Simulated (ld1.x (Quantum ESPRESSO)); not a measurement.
**Pseudopotential generation for mercury: PAW, LDA (PZ)**

Do these settings give a usable potential? It is generated, then checked for transferability, scattering, ghosts and hardness.

Program: ld1.x (Quantum ESPRESSO) 7.5. Reference atom: LDA (PZ), scalar-relativistic, spherical and spin-unpolarised. All values are calculated.

### 1 Starting point

Typed settings, in words:

- element: mercury (Hg, Z = 80)
- type: PAW
- frozen core: [Kr] 4d10 4f14
- valence charge: 20
- reference configuration: 5s2 5p6 5d10 6s0.5 6p0 (charge +1.5)
- partial waves: 5s (bound): rcut 1.15, rcutus 1.35 bohr; 6s (bound): rcut 1.15, rcutus 1.35 bohr; 5p (bound): rcut 1.35, rcutus 1.45 bohr; 6p (bound, empty): rcut 1.35, rcutus 1.45 bohr; 5d (bound): rcut 1.45, rcutus 1.70 bohr; 5d channel at -0.35 Ry: rcut 1.45, rcutus 1.70 bohr; 5f channel at 0.05 Ry: rcut 1.15, rcutus 1.25 bohr; 5f channel at 1.2 Ry: rcut 1.15, rcutus 1.25 bohr
- local potential: all-electron potential smoothed inside 1.05 bohr (lloc = -1)
- core correction: Bessel-smoothed model core inside 1.30 bohr
- augmentation charge: BESSEL, radius 1.25 bohr

An earlier all-electron run gives the scale for the radii.

All-electron outer shells of the reference configuration (LDA (PZ), scalar-relativistic, ld1.x):

```json
{"shell": "4d", "level (eV)": "-362.77", "outermost node (bohr)": "0.20", "outermost maximum (bohr)": "0.40"}
{"shell": "5s", "level (eV)": "-132.67", "outermost node (bohr)": "0.47", "outermost maximum (bohr)": "0.82"}
{"shell": "4f", "level (eV)": "-110.41", "outermost node (bohr)": "–", "outermost maximum (bohr)": "0.37"}
{"shell": "5p", "level (eV)": "-80.90", "outermost node (bohr)": "0.51", "outermost maximum (bohr)": "0.93"}
{"shell": "5d", "level (eV)": "-23.98", "outermost node (bohr)": "0.55", "outermost maximum (bohr)": "1.17"}
{"shell": "6s", "level (eV)": "-19.38", "outermost node (bohr)": "1.07", "outermost maximum (bohr)": "2.10"}
{"shell": "6p", "level (eV)": "-11.30", "outermost node (bohr)": "1.26", "outermost maximum (bohr)": "2.70"}
```

### 2 The generation run

Hg.in reads:

```
 &input
   title='Hg', zed=80., rel=1, dft='PZ', iswitch=3,
   config='[Xe] 4f14 5d10 5f-2 6s0.5 6p0',
   nld=4, rlderiv=1.85, eminld=-12.0, emaxld=5.0, deld=0.04
 /
 &inputp
   pseudotype=3, lpaw=.true., tm=.true., lloc=-1, rcloc=1.05,
   nlcc=.true., new_core_ps=.true., rcore=1.30,
   which_augfun='BESSEL', rmatch_augfun=1.25,
   file_pseudopw='Hg.UPF', file_wfcaegen='ae.wfc', file_wfcncgen='nc.wfc', file_beta='beta', file_chi='chi', file_wfcusgen='us.wfc'
 /
8
5S  1  0   2.00   0.00  1.15  1.35  0.0
6S  2  0   0.50   0.00  1.15  1.35  0.0
5P  2  1   6.00   0.00  1.35  1.45  0.0
6P  3  1   0.00   0.00  1.35  1.45  0.0
5D  3  2  10.00   0.00  1.45  1.70  0.0
5D  3  2   0.00  -0.35  1.45  1.70  0.0
5F  4  3  -2.00   0.05  1.15  1.25  0.0
5F  4  3  -2.00   1.20  1.15  1.25  0.0
 &test
   configts(1)='5s2 5p6 5d10 6s0.5 6p0'
 /
```

On the command line:

```
$ ld1.x < Hg.in > Hg.out
```

Output in Hg.out (without the banner and most projector matrices):

```text
     Program LD1 v.7.5
     --------------------------- All-electron run ----------------------------

     Hg
     scalar relativistic calculation

     atomic number is 80.00
     dft =PZ   lsd =0 sic =0 latt =0  beta=0.20 tr2=1.0E-14
     Exchange-correlation= PZ
                           (   1   1   0   0   0   0   0)
     mesh =1279 r(mesh) =  98.78773 a.u. xmin = -7.00 dx = 0.01250
     1 Ry =  13.60569312 eV, c = 137.03599908

     n l     nl                  e(Ry)          e(Ha)          e(eV)
     1 0     1S 1( 2.00)     -6110.3845     -3055.1922    -83136.0158
     2 0     2S 1( 2.00)     -1083.8973      -541.9487    -14747.1745
     2 1     2P 1( 6.00)      -935.0465      -467.5232    -12721.9554
     3 0     3S 1( 2.00)      -257.9766      -128.9883     -3509.9510
     3 1     3P 1( 6.00)      -214.9839      -107.4919     -2925.0044
     4 0     4S 1( 2.00)       -57.4789       -28.7394      -782.0398
     4 1     4P 1( 6.00)       -43.3816       -21.6908      -590.2364
     3 2     3D 1(10.00)      -169.7115       -84.8558     -2309.0426
     5 0     5S 1( 2.00)        -9.7510        -4.8755      -132.6685
     5 1     5P 1( 6.00)        -5.9460        -2.9730       -80.8994
     4 2     4D 1(10.00)       -26.6632       -13.3316      -362.7713
     4 3     4F 1(14.00)        -8.1153        -4.0576      -110.4141
     5 2     5D 1(10.00)        -1.7628        -0.8814       -23.9847
     6 0     6S 1( 0.50)        -1.4244        -0.7122       -19.3799
     6 1     6P 1( 0.00)        -0.8303        -0.4151       -11.2968

     final scf error:  4.0E-15 reached in  30 iterations

     Etot =  -39222.518689 Ry,  -19611.259344 Ha, -533649.552789 eV

     Ekin =   44031.558232 Ry,   22015.779116 Ha,  599079.869033 eV
     Encl =  -97662.712847 Ry,  -48831.356424 Ha,-1328768.900556 eV
     Eh   =   15127.092497 Ry,    7563.546248 Ha,  205814.578353 eV
     Exc  =    -718.456570 Ry,    -359.228285 Ha,   -9775.099619 eV

     normalization and overlap integrals

     s(1S/1S) =  1.000000  <r> =   0.0166  <r2> =    0.0004  r(max) =   0.0102
     s(2S/2S) =  1.000000  <r> =   0.0700  <r2> =    0.0058  r(max) =   0.0589
     s(2P/2P) =  1.000000  <r> =   0.0633  <r2> =    0.0049  r(max) =   0.0488
     s(3S/3S) =  1.000000  <r> =   0.1808  <r2> =    0.0374  r(max) =   0.1662
     s(3P/3P) =  1.000000  <r> =   0.1822  <r2> =    0.0385  r(max) =   0.1662
     s(4S/4S) =  1.000000  <r> =   0.3994  <r2> =    0.1801  r(max) =   0.3746
     s(4P/4P) =  1.000000  <r> =   0.4258  <r2> =    0.2060  r(max) =   0.3938
     s(3D/3D) =  1.000000  <r> =   0.1651  <r2> =    0.0319  r(max) =   0.1361
     s(5S/5S) =  1.000000  <r> =   0.9005  <r2> =    0.9099  r(max) =   0.8232
     s(5P/5P) =  1.000000  <r> =   1.0385  <r2> =    1.2199  r(max) =   0.9328
     s(4D/4D) =  1.000000  <r> =   0.4492  <r2> =    0.2331  r(max) =   0.4037
     s(4F/4F) =  1.000000  <r> =   0.4826  <r2> =    0.2811  r(max) =   0.3653
     s(5D/5D) =  1.000000  <r> =   1.4582  <r2> =    2.5001  r(max) =   1.1682
     s(6S/6S) =  1.000000  <r> =   2.4206  <r2> =    6.5954  r(max) =   2.1022
     s(6P/6P) =  1.000000  <r> =   3.1560  <r2> =   11.2644  r(max) =   2.6992

     ------------------------ End of All-electron run ------------------------

     --------------------- Generating PAW atomic setup --------------------

      Generating local potential from pseudized AE potential:
      Matching radius rcloc =   1.0500

      Local pseudo, rcloc= 1.044 Estimated cut-off energy=    22.76 Ry

      Computing core charge for nlcc:

       r > 1.31 : true rho core
      Core charge pseudized with two Bessel functions
      Integrated core pseudo-charge :   2.91
      Wfc-us  5S rcutus= 1.340  Estimated cut-off energy=    30.38 Ry
      Wfc-us  6S rcutus= 1.340  Estimated cut-off energy=    59.71 Ry
      Wfc-us  5P rcutus= 1.445  Estimated cut-off energy=    40.24 Ry
      Wfc-us  6P rcutus= 1.445  Estimated cut-off energy=    70.58 Ry
      Wfc-us  5D rcutus= 1.721  Estimated cut-off energy=    39.30 Ry
      Wfc-us  5D rcutus= 1.721  Estimated cut-off energy=    48.02 Ry
      Wfc-us  5F rcutus= 1.244  Estimated cut-off energy=    92.29 Ry
      Wfc-us  5F rcutus= 1.244  Estimated cut-off energy=    93.50 Ry

     Required augmentation: BESSEL   radius:    1.250000
     Suggested rho cutoff for augmentation:  97.50 Ry

     Estimated PAW energy = -988.456906 Ryd

     The PAW screened D coefficients
    40.21398    16.39967     0.00000     0.00000     0.00000     0.00000
     0.00000     0.00000
    16.39967     6.78568     0.00000     0.00000     0.00000     0.00000
     0.00000     0.00000
     0.00000     0.00000     8.74415     3.90364     0.00000     0.00000
     0.00000     0.00000
     0.00000     0.00000     3.90364     1.57891     0.00000     0.00000
     0.00000     0.00000
     0.00000     0.00000     0.00000     0.00000     0.86873     0.67976
     0.00000     0.00000
     0.00000     0.00000     0.00000     0.00000     0.67976     0.52889
     0.00000     0.00000
     0.00000     0.00000     0.00000     0.00000     0.00000     0.00000
     0.51121     0.54041
     0.00000     0.00000     0.00000     0.00000     0.00000     0.00000
     0.54041     0.56552

     The PAW descreened D coefficients (US)
    12.33345     4.91539     0.00000     0.00000     0.00000     0.00000
     0.00000     0.00000
     4.91539     1.86416     0.00000     0.00000     0.00000     0.00000
     0.00000     0.00000
     0.00000     0.00000     3.21692     0.25101     0.00000     0.00000
     0.00000     0.00000
     0.00000     0.00000     0.25101    -0.28275     0.00000     0.00000
     0.00000     0.00000
     0.00000     0.00000     0.00000     0.00000     3.52380     2.53992
     0.00000     0.00000
     0.00000     0.00000     0.00000     0.00000     2.53992     1.82121
     0.00000     0.00000
     0.00000     0.00000     0.00000     0.00000     0.00000     0.00000
     1.83056     1.71769
     0.00000     0.00000     0.00000     0.00000     0.00000     0.00000
     1.71769     1.61304

     ------------------- End of pseudopotential generation -------------------

     [... the all-electron block is printed once more ...]


     Computing logarithmic derivative in   1.84364
     Computing logarithmic derivative in   1.84364
     Computing the partial wave expansion
     R is outside the sphere for l=    0 j= 0.00
     R is outside the sphere for l=    0 j= 0.00
     R is outside the sphere for l=    1 j= 0.00
     R is outside the sphere for l=    1 j= 0.00
     R is outside the sphere for l=    2 j= 0.00
     R is outside the sphere for l=    2 j= 0.00
     R is outside the sphere for l=    3 j= 0.00
     R is outside the sphere for l=    3 j= 0.00

     ---------------------- Testing the pseudopotential ----------------------

     Hg
     scalar relativistic calculation

     atomic number is 80.00   valence charge is 20.00
     dft = SLA  PZ   NOGX NOGC   lsd =0 sic =0 latt =0  beta=0.20 tr2=1.0E-14
     mesh =1279 r(mesh) =  98.78773 xmin = -7.00 dx = 0.01250

     n l     nl             e AE (Ry)        e PS (Ry)    De AE-PS (Ry)
     1 0     5S   1( 2.00)       -9.75096       -9.75066       -0.00030
     2 1     5P   1( 6.00)       -5.94599       -5.94591       -0.00009
     3 2     5D   1(10.00)       -1.76285       -1.76280       -0.00004
     2 0     6S   1( 0.50)       -1.42440       -1.42435       -0.00005
     3 1     6P   1( 0.00)       -0.83030       -0.83028       -0.00002

     eps = 7.4E-15  iter = 11

     Etot =  -39222.518689 Ry,  -19611.259344 Ha, -533649.552789 eV
     Etotps =  -988.456943 Ry,    -494.228471 Ha,  -13448.641830 eV

     Ekin =     514.885899 Ry,     257.442950 Ha,    7005.379537 eV
     Encl =   -1027.873012 Ry,    -513.936506 Ha,  -13984.924768 eV
     Ehrt =     242.988360 Ry,     121.494180 Ha,    3306.025062 eV
     Ecxc =    -718.458191 Ry,    -359.229095 Ha,   -9775.121662 eV
     (Ecc =      -4.012389 Ry,      -2.006194 Ha,     -54.591329 eV)

     ---------------------- End of pseudopotential test ----------------------
```

Run time: 2.8 s. Hardware: 1 thread, shared host. (Generation and the later configuration tests together.)

Partial waves on a coarse radial grid (AE all-electron, PS pseudo):

```tsv
r (bohr)	5s AE	5s PS
0.085	0.1017	0.3534
0.170	0.3210	0.6877
0.255	-0.4857	0.9854
0.340	-0.6914	1.2320
0.425	-0.2989	1.4174
0.510	0.2746	1.5361
0.595	0.7666	1.5880
0.680	1.0870	1.5779
0.765	1.2403	1.5144
0.850	1.2647	1.4093
0.935	1.2041	1.2760
1.020	1.0949	1.1278
1.105	0.9639	0.9767
1.190	0.8287	0.8322
1.275	0.6999	0.7002
1.360	0.5831	0.5831
1.445	0.4806	0.4806
1.530	0.3928	0.3928
1.615	0.3187	0.3187
1.700	0.2572	0.2572
1.785	0.2066	0.2066
1.870	0.1653	0.1653
1.955	0.1318	0.1318
2.040	0.1048	0.1048
2.125	0.0831	0.0831
2.210	0.0657	0.0657
```

(Continued in part 2 of 2.)
